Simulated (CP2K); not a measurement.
**CH8FNSi2 (SMILES FCN[SiH2][SiH3]): MNDO**

What is the energy difference between two shapes of CH8FNSi2 at MNDO? 

Program for the calculation: CP2K 2026.2.

7 further runs of the same task are left out: 4 that didn't finish, 3 set aside as unsound or not needed.

## (1) The structure to begin with

CH8FNSi2 has 13 atoms, charge 0, and is taken as a singlet. SMILES: `FCN[SiH2][SiH3]`. The shape comes from a force field and isn't a relaxed structure. This is one conformer, not always the lowest.

Bond lengths: F1–C2 1.380 Å, C2–N3 1.440 Å, N3–Si4 1.668 Å, Si4–Si5 2.374 Å, C2–H6 1.096 Å, C2–H7 1.074 Å, N3–H8 1.060 Å, Si4–H9 1.405 Å, Si4–H10 1.526 Å, Si5–H11 1.457 Å, Si5–H12 1.486 Å, Si5–H13 1.431 Å. Some angles: F1–C2–N3 106.8°, C2–N3–Si4 128.0°, N3–Si4–Si5 113.8°, F1–C2–H6 106.9°, F1–C2–H7 112.8°, N3–C2–H6 111.2°, N3–C2–H7 111.9°, C2–N3–H8 107.4°, Si4–N3–H8 106.9°, N3–Si4–H9 109.1°.

## (2) Energy and forces at MNDO

The input, gas.inp:

```
&GLOBAL
   PROJECT gas
   RUN_TYPE ENERGY_FORCE
   PRINT_LEVEL MEDIUM
&END GLOBAL
&FORCE_EVAL
   METHOD QUICKSTEP
   &DFT
      # Quickstep
      &QS
         METHOD MNDO
         EPS_DEFAULT 1.0E-10
         &SE
            &COULOMB
               CUTOFF [angstrom] 50
               RC_RANGE [angstrom] 0
            &END COULOMB
            &EXCHANGE
               CUTOFF [angstrom] 50
               RC_RANGE [angstrom] 0
            &END EXCHANGE
         &END SE
      &END QS
      &POISSON
         PERIODIC NONE
         POISSON_SOLVER ANALYTIC
      &END POISSON
      &SCF
         SCF_GUESS ATOMIC
         EPS_SCF 1.0E-07
         MAX_SCF 100
         ADDED_MOS 8
         &DIAGONALIZATION
            ALGORITHM STANDARD
         &END DIAGONALIZATION
         &MIXING
            METHOD DIRECT_P_MIXING
            ALPHA 0.4
         &END MIXING
      &END SCF
      # extra output
      &PRINT
         &MOMENTS
            PERIODIC F
            REFERENCE COM
            MAX_MOMENT 1
         &END MOMENTS
         &MO ON
            ENERGIES T
            OCCUPATION_NUMBERS T
            NDIGITS 6
            &EACH
               QS_SCF 0
            &END EACH
            ADD_LAST NUMERIC
         &END MO
         &HIRSHFELD OFF
         &END HIRSHFELD
      &END PRINT
   &END DFT
   &SUBSYS
      # vacuum box
      &CELL
         ABC 11.5 12.1 14.1
         PERIODIC NONE
      &END CELL
      &COORD
         F     -0.324500    -1.159000     1.738700
         C      0.009900     0.157700     1.979500
         N      0.853200     0.579400     0.891000
         Si     0.410000     0.910800    -0.682200
         Si    -0.629600    -0.913200    -1.790600
         H      0.551500     0.180400     2.931500
         H     -0.849900     0.791900     2.088500
         H      1.670800    -0.093900     0.845300
         H      1.531600     1.381200    -1.386000
         H     -0.625000     2.023800    -0.545500
         H     -0.982900    -0.539000    -3.154200
         H     -1.863700    -1.328400    -1.074100
         H      0.269000    -2.026500    -1.827100
      &END COORD
      &TOPOLOGY
         &CENTER_COORDINATES
         &END CENTER_COORDINATES
      &END TOPOLOGY
   &END SUBSYS
   &PRINT
      &FORCES ON
      &END FORCES
   &END PRINT
&END FORCE_EVAL
```

On the command line:

```sh
OMP_NUM_THREADS=1 cp2k.psmp -i gas.inp -o gas.out
```

Output:

```text
CP2K| version string:                                       CP2K version 2026.2
[...]
 GLOBAL| Method name                                                        CP2K
[...]
 GLOBAL| Run type                                                   ENERGY_FORCE
[...]
                             - Atoms:                                         13
[...]
                             - Spherical basis functions:                     28
[...]
 Number of electrons:                                                         32
[...]
     1 P_Mix/Diag. 0.40E+00    0.0     0.75448835       -33.2667199418 -3.33E+01
[...]
    34 DIIS/Diag.  0.71E-07    0.0     0.00000009       -40.5192327240 -1.42E-13
  *** SCF run converged in    34 steps ***
  Core-core repulsion energy [eV]:                           2366.02731982956311
  Core Hamiltonian energy [eV]:                             -1740.16345258739170
  Two-electron integral energy [eV]:                        -3456.89652493882340
  Electronic energy [eV]:                                   -3468.61171505680340
  Total energy [eV]:                                        -1102.58439522724052
  Atomic reference energy [eV]:                              1101.28474325413185
  Heat of formation [kcal/mol]:                               -29.97068886526596
[...]
 SE_DIPOLE| Moment [Debye]         -0.64908362      -0.68326478      -0.16281922
 SE_DIPOLE| Derivative [a.u.]       0.00000000       0.00000000       0.00000000
 ENERGY| Total FORCE_EVAL ( QS ) energy [hartree]            -40.519232724049132
 FORCES| Atomic forces [hartree/bohr]
 FORCES|   Atom     x               y               z               |f|
 FORCES|      1 -8.53750567E-03  1.34477434E-02  8.65095811E-03   1.81264967E-02
 FORCES|      2  1.60523849E-02 -4.16485036E-02 -1.65048931E-02   4.75887425E-02
 FORCES|      3  5.45415744E-02 -4.70025897E-02  2.48371136E-02   7.61636986E-02
 FORCES|      4 -5.63261248E-02  2.88025024E-02 -5.53892063E-02   8.40843663E-02
 FORCES|      5 -9.72926180E-03  4.75576323E-03  3.86531339E-03   1.14985419E-02
 FORCES|      6  1.36240843E-02  4.48122459E-03  2.13282720E-02   2.57019889E-02
 FORCES|      7 -3.25258405E-02  1.83868222E-02  2.88463858E-04   3.73642709E-02
 FORCES|      8 -2.20958066E-02  3.38669341E-02  7.66662277E-03   4.11578789E-02
 FORCES|      9 -6.76513647E-03 -3.85521263E-03  5.44169931E-03   9.49956985E-03
 FORCES|     10  2.85337922E-02 -2.96110919E-02 -6.88314222E-03   4.16937850E-02
 FORCES|     11  6.72410450E-03 -7.74169876E-03  2.63866268E-02   2.83090367E-02
 FORCES|     12  2.94657519E-02  1.04623404E-02 -1.90054967E-02   3.65909826E-02
 FORCES|     13 -1.29620164E-02  1.56557663E-02 -6.82331471E-04   2.03367270E-02
[...]
```

Run time: 1.1 s. Hardware: 1 thread of Intel Xeon Platinum 8375C at 2.90GHz (Ice Lake), shared host; peak memory 0.18 GiB.

## (3) The distorted shape, same level

The input, calc.inp:

```
&global
   project_name calc
   run_type ENERGY_FORCE
   print_level MEDIUM
&end

&force_eval
   method QS
   &dft
      ! Quickstep
      &qs
         method MNDO
         eps_default 1.0E-10
         &se
            &coulomb
               cutoff [angstrom] 50
               rc_range [angstrom] 0
            &end
            &exchange
               cutoff [angstrom] 50
               rc_range [angstrom] 0
            &end
         &end
      &end
      ! no periodic images
      &poisson
         periodic NONE
         poisson_solver ANALYTIC
      &end
      &scf
         scf_guess ATOMIC
         eps_scf 1.0E-07
         max_scf 100
         added_mos 8
         &diagonalization
            algorithm STANDARD
         &end
         &mixing
            method DIRECT_P_MIXING
            alpha 0.4
         &end
      &end
      ! extra output
      &print
         &moments
            periodic F
            reference COM
            max_moment 1
         &end
         &mo ON
            energies T
            occupation_numbers T
            ndigits 6
            &each
               qs_scf 0
            &end
            add_last NUMERIC
         &end
         &hirshfeld OFF
         &end
      &end
   &end
   ! atoms, cell and kinds
   &subsys
      &cell
         abc 11.5 12 14.1
         periodic NONE
      &end
      &coord
         F     -0.293353    -1.133367     1.772756
         C      0.018693     0.221599     2.036580
         N      0.873740     0.679317     0.872800
         Si     0.426767     0.881388    -0.647733
         Si    -0.684079    -0.889513    -1.878641
         H      0.590874     0.174344     2.987974
         H     -0.737798     0.898074     2.130287
         H      1.631567    -0.139646     0.866695
         H      1.651306     1.360316    -1.364999
         H     -0.544786     2.040282    -0.583523
         H     -1.035841    -0.533611    -3.159262
         H     -1.823943    -1.321107    -1.119346
         H      0.230561    -1.994247    -1.813183
      &end
      &topology
         &center_coordinates
         &end
      &end
   &end
   &print
      &forces ON
      &end
   &end
&end
```

On the command line:

```sh
OMP_NUM_THREADS=1 cp2k.psmp -i calc.inp > calc.out 2>&1
```

Output:

```text
CP2K| version string:                                       CP2K version 2026.2
[...]
 GLOBAL| Method name                                                        CP2K
[...]
 GLOBAL| Run type                                                   ENERGY_FORCE
[...]
                             - Atoms:                                         13
[...]
                             - Spherical basis functions:                     28
[...]
 Number of electrons:                                                         32
[...]
     1 P_Mix/Diag. 0.40E+00    0.0     0.74489396       -33.3152242861 -3.33E+01
[...]
    25 DIIS/Diag.  0.11E-06    0.0     0.00000008       -40.4806664941 -3.06E-13
  *** SCF run converged in    25 steps ***
  Core-core repulsion energy [eV]:                           2343.29120001805813
  Core Hamiltonian energy [eV]:                             -1737.45369581624504
  Two-electron integral energy [eV]:                        -3414.74491788655905
  Electronic energy [eV]:                                   -3444.82615475952480
  Total energy [eV]:                                        -1101.53495474146621
  Atomic reference energy [eV]:                              1101.28474325413185
  Heat of formation [kcal/mol]:                                -5.77001442892314
[...]
 SE_DIPOLE| Moment [Debye]          0.12324270      -0.25801275      -0.18691586
 SE_DIPOLE| Derivative [a.u.]       0.00000000       0.00000000       0.00000000
 ENERGY| Total FORCE_EVAL ( QS ) energy [hartree]            -40.480666494146817
 FORCES| Atomic forces [hartree/bohr]
 FORCES|   Atom     x               y               z               |f|
 FORCES|      1 -6.66129456E-03  5.83554921E-02  1.17775345E-02   5.99036445E-02
 FORCES|      2  7.93095885E-02 -8.40563675E-02 -5.59886391E-02   1.28414218E-01
 FORCES|      3  5.57454437E-02 -1.15255044E-01  1.30464305E-01   1.82790083E-01
 FORCES|      4 -4.64499782E-02  4.80777450E-02 -1.27867614E-01   1.44288588E-01
 FORCES|      5  1.52986692E-02  9.72525706E-04  3.76038238E-02   4.06084062E-02
 FORCES|      6  9.79768111E-03  8.88109769E-03  6.49299680E-03   1.47318518E-02
 FORCES|      7 -7.29232234E-02  3.96065473E-02  8.17728798E-03   8.33867084E-02
 FORCES|      8 -3.06574549E-02  6.31043559E-02 -3.21905775E-04   7.01579853E-02
 FORCES|      9 -2.83767422E-02 -1.33758215E-02  1.46238236E-02   3.46122568E-02
 FORCES|     10  2.26700999E-02 -2.89242661E-02 -5.07040977E-03   3.70979198E-02
 FORCES|     11  1.00956011E-03 -1.60411629E-03  1.13476440E-03   2.20909278E-03
 FORCES|     12  1.42044481E-02  8.37656396E-03 -1.44244856E-02   2.19088785E-02
 FORCES|     13 -1.29667973E-02  1.58412879E-02 -6.60148207E-03   2.15096211E-02
[...]
```

Wall time 1.1 s (1 thread of Intel Xeon Platinum 8375C at 2.90GHz (Ice Lake), shared host); peak memory 0.18 GiB.

## (4) What came out

Level: MNDO.

| quantity | value |
| --- | --- |
| first shape: total energy | -40.51923 Eh |
| first shape: dipole moment | 0.96 D |
| first shape: HOMO energy | -8.90 eV |
| first shape: LUMO energy | 0.25 eV |
| first shape: HOMO–LUMO gap | 9.15 eV |
| first shape: heat of formation at this unrelaxed shape | -30.0 kcal/mol |
| first shape: largest force on an atom | 4.324 eV/Å |
| distorted shape: total energy | -40.48067 Eh |
| distorted shape: dipole moment | 0.34 D |
| distorted shape: HOMO energy | -8.69 eV |
| distorted shape: LUMO energy | 0.23 eV |
| distorted shape: HOMO–LUMO gap | 8.93 eV |
| distorted shape: heat of formation at this unrelaxed shape | -5.8 kcal/mol |
| distorted shape: largest force on an atom | 9.399 eV/Å |
| energy change with the atoms displaced | 1.049 eV |

**Reading.** With the atoms displaced the energy rises by 1.05 eV (24 kcal/mol). The first shape isn't relaxed at this level, so the change isn't measured from a minimum. The largest force (first shape) is 4.32 eV/Å: the shape isn't a stationary point for this species at this level.
